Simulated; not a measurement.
**KSn: a trial structure relaxed**

Aim: relax a trial structure of KSn and see where it ends.

Method: DFT PBE, scalar-relativistic, plane waves, PAW.

## 1. Starting point

It takes space group Pm-3m (No. 221, cubic). Conventional cell: a = 4.160 Å, b = 4.160 Å, c = 4.160 Å, α = 90.00°, β = 90.00°, γ = 90.00°. K (site symmetry m-3m) is surrounded by 8 Sn at 3.60 Å. Around Sn (site symmetry m-3m) lie 8 K at 3.60 Å.

Structure file:

```cif
data_structure
_symmetry_space_group_name_H-M 'Pm-3m'
_symmetry_Int_Tables_number 221
_cell_length_a 4.1603
_cell_length_b 4.1603
_cell_length_c 4.1603
_cell_angle_alpha 90.000
_cell_angle_beta 90.000
_cell_angle_gamma 90.000
_cell_volume 72.01
loop_
_atom_site_label
_atom_site_type_symbol
_atom_site_symmetry_multiplicity
_atom_site_Wyckoff_symbol
_atom_site_fract_x
_atom_site_fract_y
_atom_site_fract_z
_atom_site_occupancy
K1 K 1 a 0.00000 0.00000 0.00000 1
Sn1 Sn 1 b 0.50000 0.50000 0.50000 1
```

A structure generator made this guess: species swapped into a database cell of PrZn (Pm-3m, No. 221), with K on the Pr sites and Sn on the Zn sites. The dimensions are guesses.

## 2. A first look at the guess

The input, input.yaml:

```yaml
crystal:
  lattice:
    - [4.16034183, 0.0, 0.0]
    - [0.0, 4.16034183, 0.0]
    - [0.0, 0.0, 4.16034183]
  atoms:
    - { symbol: K, position: [0.0, 0.0, 0.0] }
    - { symbol: Sn, position: [0.5, 0.5, 0.5] }
basis:
  ecutwfc: 420
kpoints:
  mp_grid: { grid: [4, 4, 4] }
hamiltonian:
  xc: pbe
scf:
  occupations: { method: gaussian, width: 0.1 }
  lower_state_search: "off"
output:
  forces: true
  stress: true
  eigenvalues: true
```

On the command line:

```
> dft run input.yaml --threads 1 --pin off --max-ram 2560MiB --backend cpu --events-out ev --progress --plain --runs-dir out
```

Output (excerpt; [...] marks lines left out):

```text
Warning: RAYON_NUM_THREADS=1 ignored (pool sized by the plan → 1); use --threads N
[...]
Pseudopotentials: kind: paw
Pseudopotential: K, paw, valence charge 9, recommended cutoff 420 eV (normal), K.paw
Pseudopotential: Sn, paw, valence charge 14, recommended cutoff 420 eV (normal), Sn.paw
Functional definition: PBE
[...]
Crystal: 2 atoms, lattice volume = 72.009 Å³
Basis set: ecut = 420 eV, 1365 PW (Γ), exchange–correlation on 60×60×60 points (8 copies of the dense FFT grid, shifted against one another)
Bands: 16, of which v1, the nominal top of the filled ones, is band 12 counted from 1 (11 counted from 0)
Symmetry: 48 space group operations
Space group: Pm-3m (ITA 221), of the structure as read, at distance tolerance 4.2e-5 Å
k-points: 10 of 64
[...]
SCF iter   1: F=—  HF=-7561.610855 eV  |F-HF|=—  |Δ(HF+E_count)|=         —  Δρ=9.87e-4  dr2=1.19e-3  ethr=1.77e-3  ⟨swp⟩=7.2  Hψ=928  notcnv=0
[...]
SCF iter   6: F=-7561.610676 eV  HF=-7561.610676 eV  |F-HF|=6.30e-8  |Δ(HF+E_count)|=   2.92e-7  Δρ=6.08e-6  dr2=5.88e-8  ethr=4.35e-10  ⟨swp⟩=5.1  Hψ=751  notcnv=0
[...]
SCF converged after 6 iterations
Free energy (F): -7561.610676 eV
[...]
E sigma→0 (E₀):  -7561.597690 eV
Entropy (-TS):   -0.025971 eV (-12.985 meV/atom)
Fermi energy:    5.671425 eV
[...]
--- Forces (eV/Å), atoms counted from 1 ---
  atom   1  K     -0.00000000    -0.00000000     0.00000000
  atom   2  Sn     0.00000000     0.00000000     0.00000000
[...]
--- Stress (GPa, compression-positive) ---
        0.748903       0.000000       0.000000
        0.000000       0.748903       0.000000
        0.000000       0.000000       0.748903
  P = ⅓ Tr σ = 0.7489 GPa (7.489 kbar)
--- Band table (eV; the first three rows and the last of 10) ---
  k-point 0: bands = ["-24.6312", "-15.4862", "-15.4862", "-15.4823", "-15.4823", "-15.4823", "-8.1141", "-8.1141", "-8.1141", "-1.8114", "7.5214", "7.5214", "7.5214", "8.9137", "8.9137", "10.1848"]
[...]
```

Run time: 1 s. Hardware: 1 thread of Arm Neoverse V1, shared host; peak memory 0.29 GiB.

The probe gives pressure 0.7 GPa, largest force 0.00 eV/Å, gap on this mesh none (metal). The coarse relaxation is skipped.

## 3. Final relaxation

Changes to input.yaml since step 2:

```diff
@@ -11,3 +11,3 @@
 kpoints:
-  mp_grid: { grid: [4, 4, 4] }
+  mp_grid: { grid: [14, 14, 14] }
 hamiltonian:
@@ -16,3 +16,2 @@
   occupations: { method: gaussian, width: 0.1 }
-  lower_state_search: "off"
 output:
@@ -21 +20,10 @@
   eigenvalues: true
+  write_density: true
+  write_potential: true
+  elf: true
+  volumetric_format: npy
+relax:
+  adjacent_minimum: "off"
+  f_tol: 0.01
+  max_steps: 80
+  cell: { stress_tol: 0.05 }
```

On the command line:

```
> dft run input.yaml --threads 1 --pin off --max-ram 2560MiB --backend cpu --events-out ev --progress --plain --runs-dir out
```

Output (excerpt; [...] marks lines left out):

```text
Warning: RAYON_NUM_THREADS=1 ignored (pool sized by the plan → 1); use --threads N
[...]
[... 4 set-up lines as earlier in the session ...]
[...]
Crystal: 2 atoms, lattice volume = 72.009 Å³
Basis set: ecut = 420 eV, 1365 PW (Γ), exchange–correlation on 60×60×60 points (8 copies of the dense FFT grid, shifted against one another)
Bands: 16, of which v1, the nominal top of the filled ones, is band 12 counted from 1 (11 counted from 0)
[... 2 set-up lines as earlier in the session ...]
k-points: 120 of 2744
[...]
SCF iter   1: F=—  HF=-7561.875604 eV  |F-HF|=—  |Δ(HF+E_count)|=         —  Δρ=6.50e-4  dr2=3.27e-4  ethr=1.77e-3  ⟨swp⟩=6.9  Hψ=10968  notcnv=0
[...]
--- Stress (GPa, compression-positive) ---
        0.000340       0.000000       0.000000
        0.000000       0.000340       0.000000
        0.000000       0.000000       0.000340
  P = ⅓ Tr σ = 0.0003 GPa (0.003 kbar)
--- Band table (eV; the first three rows and the last of 120) ---
  k-point 0: bands = ["-24.5905", "-15.4188", "-15.4188", "-15.4159", "-15.4159", "-15.4159", "-8.0723", "-8.0723", "-8.0723", "-1.7559", "7.6100", "7.6100", "7.6100", "8.9773", "8.9773", "10.3139"]
[...]
--- Relaxed structure (3 steps of the walk, 3 accepted, 1 SCFs on fresh bases) ---
  F+E_penalty+E_count = -7561.87571432 eV   max|allowed force component| = 1.357e-29 eV/Å   (the final SCF, on the basis selected at the relaxed cell)
  cell:  # Å, volume = 71.5010 Å³
    - [4.150535515364312, -6.175012884191575e-33, 1.6049416203226965e-35]
    - [-6.175012884191575e-33, 4.150535515364312, -1.6049416203226965e-35]
    - [-3.209883240645393e-35, -1.6049416203226965e-35, 4.150535515364312]
  atoms:
    - { symbol: K, position: [1.0849825581289117e-36, -3.85771575007464e-36, 8.43875320494169e-37] }
    - { symbol: Sn, position: [0.5, 0.5, 0.5] }
```

Run time: 34 s. Hardware: 1 thread of Arm Neoverse V1, shared host; peak memory 0.42 GiB.

Step by step:

```
step  E - E(step 1) (eV/cell)  largest force component (eV/Å)  pressure (GPa)  volume (Å³)
   1                   0.0000                          0.0000           -0.12        72.01
   2                  -0.0001                          0.0000           -0.07        71.79
   3                  -0.0002                          0.0000            0.00        71.50
   4                  -0.0002                          0.0000            0.00        71.50
```

Step 1 is the start. Step 4 repeats the geometry before it on a plane-wave basis chosen anew for that cell, so its energy need not be comparable with the rows above.

|  | before | after | change |
| --- | --- | --- | --- |
| a (Å) | 4.160 | 4.151 | -0.2 % |
| b (Å) | 4.160 | 4.151 | -0.2 % |
| c (Å) | 4.160 | 4.151 | -0.2 % |
| volume (Å³/atom) | 36.00 | 35.75 | -0.7 % |
| shortest distance (Å) | 3.603 | 3.594 | -0.2 % |
| space group (0.01 Å) | Pm-3m | Pm-3m | same |

The run keeps the 48 symmetry operations of the start, so it could not have lowered the symmetry.

Density in a lattice plane of the grid's cell (edges 4.15 and 4.15 Å, at 0.500 of the third edge), which holds Sn.

Ten even steps from ' ' (0.02 e/Å³) to '@' (14.35 e/Å³):
```
                                                
                                                
                                                
                                                
                                                
                                                
                    ....::....                  
                  ..--======--..                
                ..::++##%%##++::..              
                ..--**%%@@%%**--..              
                ..::++##%%##++::..              
                  ..--======--..                
                    ....::....                  
                                                
                                                
                                                
                                                
                                                
                                                
                                                
```
Columns run along the first of these edges and rows up along the second, over one cell in 24 and 20 even steps from the bottom left corner. Atoms in the plane (fractional): Sn at (0.50, 0.50).

ELF in the same plane.

Values, 12 rows by 12 columns:
```
0.05 0.07 0.16 0.30 0.42 0.48 0.50 0.48 0.42 0.30 0.16 0.07
0.11 0.16 0.30 0.45 0.51 0.50 0.49 0.50 0.51 0.45 0.30 0.16
0.23 0.30 0.45 0.50 0.42 0.37 0.36 0.37 0.42 0.50 0.45 0.30
0.34 0.42 0.51 0.42 0.35 0.30 0.24 0.30 0.35 0.42 0.51 0.42
0.41 0.48 0.50 0.37 0.30 0.08 0.02 0.08 0.30 0.37 0.50 0.48
0.43 0.50 0.49 0.36 0.24 0.02 0.00 0.02 0.24 0.36 0.49 0.50
0.41 0.48 0.50 0.37 0.30 0.08 0.02 0.08 0.30 0.37 0.50 0.48
0.34 0.42 0.51 0.42 0.35 0.30 0.24 0.30 0.35 0.42 0.51 0.42
0.23 0.30 0.45 0.50 0.42 0.37 0.36 0.37 0.42 0.50 0.45 0.30
0.11 0.16 0.30 0.45 0.51 0.50 0.49 0.50 0.51 0.45 0.30 0.16
0.05 0.07 0.16 0.30 0.42 0.48 0.50 0.48 0.42 0.30 0.16 0.07
0.03 0.05 0.11 0.23 0.34 0.41 0.43 0.41 0.34 0.23 0.11 0.05
```
Columns run along the first of these edges and rows up along the second, over one cell in 12 and 12 even steps from the bottom left corner. Atoms in the plane (fractional): Sn at (0.50, 0.50).

Both are smooth fields of the valence electrons: close to the nuclei they are not physical.

Maxima of ELF outside the ion cores: 0.53 beside Sn, off the lines to its neighbours, 1.5 Å from Sn.

## 4. A run with other settings

Changes to input.yaml since step 3:

```diff
@@ -11,3 +11,3 @@
 kpoints:
-  mp_grid: { grid: [14, 14, 14] }
+  mp_grid: { grid: [1, 1, 1] }
 hamiltonian:
@@ -16,10 +16,7 @@
   occupations: { method: gaussian, width: 0.1 }
+  max_iter: 75
 output:
   forces: true
+  eigenvalues: true
   stress: true
-  eigenvalues: true
-  write_density: true
-  write_potential: true
-  elf: true
-  volumetric_format: npy
 relax:
```

On the command line:

```
> dft run input.yaml --threads 1 --pin off --max-ram 2560MiB --backend cpu --events-out ev --progress --plain --runs-dir out
```

Output (excerpt; [...] marks lines left out):

```text
Warning: RAYON_NUM_THREADS=1 ignored (pool sized by the plan → 1); use --threads N
[...]
[... 4 set-up lines as earlier in the session ...]
[...]
Crystal: 2 atoms, lattice volume = 72.009 Å³
Basis set: ecut = 420 eV, 1365 PW (Γ), exchange–correlation on 60×60×60 points (8 copies of the dense FFT grid, shifted against one another)
Bands: 16, of which v1, the nominal top of the filled ones, is band 12 counted from 1 (11 counted from 0)
[... 2 set-up lines as earlier in the session ...]
k-points: 1
[...]
SCF iter   1: F=—  HF=-7555.677552 eV  |F-HF|=—  |Δ(HF+E_count)|=         —  Δρ=1.83e-2  dr2=3.42e-1  ethr=1.77e-3  ⟨swp⟩=6.0  Hψ=87  notcnv=0
[...]
--- Stress (GPa, compression-positive) ---
        0.005596       0.000000       0.000000
        0.000000       0.005596       0.000000
        0.000000       0.000000       0.005596
  P = ⅓ Tr σ = 0.0056 GPa (0.056 kbar)
--- Band table (eV) ---
  k-point 0: bands = ["-32.9935", "-21.9171", "-21.9171", "-21.9161", "-21.9161", "-21.9161", "-16.4505", "-16.4505", "-16.4505", "-6.8798", "-0.1741", "-0.1741", "-0.1741", "-0.1599", "2.4190", "2.4190"]
--- Relaxed structure (16 steps of the walk, 16 accepted, 3 SCFs on fresh bases) ---
  F+E_penalty+E_count = -7558.04503029 eV   max|allowed force component| = 1.346e-27 eV/Å   (the final SCF, on the basis selected at the relaxed cell)
  cell:  # Å, volume = 273.5827 Å³
    - [6.491766638174293, -3.31019209191557e-34, 3.627168061929294e-33]
    - [1.707256648618269e-33, 6.491766638174292, 2.5679065925163143e-34]
    - [1.7012381175420585e-33, 2.5679065925163143e-34, 6.491766638174293]
  atoms:
    - { symbol: K, position: [-3.0861725352473906e-35, 3.086172607188582e-35, 1.5430863000239353e-35] }
    - { symbol: Sn, position: [0.49999999999999994, 0.5, 0.49999999999999994] }
```

It took 13 s on 1 thread of Arm Neoverse V1, shared host; peak memory 0.37 GiB.

## 5. Checking the result

This run ends as converged, with warnings (open shared shell at semilocal close). That alone doesn't make the input a sound one.

In the input, kpoints.mp_grid.grid is [1, 1, 1]. The zone is sampled at a single point, which suits only large cells or molecules.

The way back: set kpoints.mp_grid.grid to [14, 14, 14].

```csv
run,ending,energy change,pressure (GPa),gap (eV),force (eV/Å),cycles,time
step 3,converged,0,0.0,0.00,0.00,-,34 s
altered,converged,+1.92 eV/atom,0.0,0.00,0.00,-,13 s
```

Changing the k-point mesh moves the energy by +1.92 eV/atom, and the final volume goes from 71.50 to 273.58 Å³. The energy is not variational in the mesh, so the sign tells nothing.

## 6. Outcome

| quantity | value |
| --- | --- |
| symmetry at the end (tolerance 0.05 Å) | space group Pm-3m (No. 221) |
| conventional cell | a = 4.151 Å, b = 4.151 Å, c = 4.151 Å, α = 90.00°, β = 90.00°, γ = 90.00° |
| volume | 35.75 Å³/atom |
| energy over the elements, grey Sn | +0.06 eV/atom |
| gap on the mesh | none (metal) |

The space group Pm-3m (No. 221) is kept, and the volume per atom shrinks by 0.7 % from the first guess. The formation energy is positive, so the separate elements lie lower. No finished test with a distortion of lower symmetry is shown, so the end may be a saddle point.
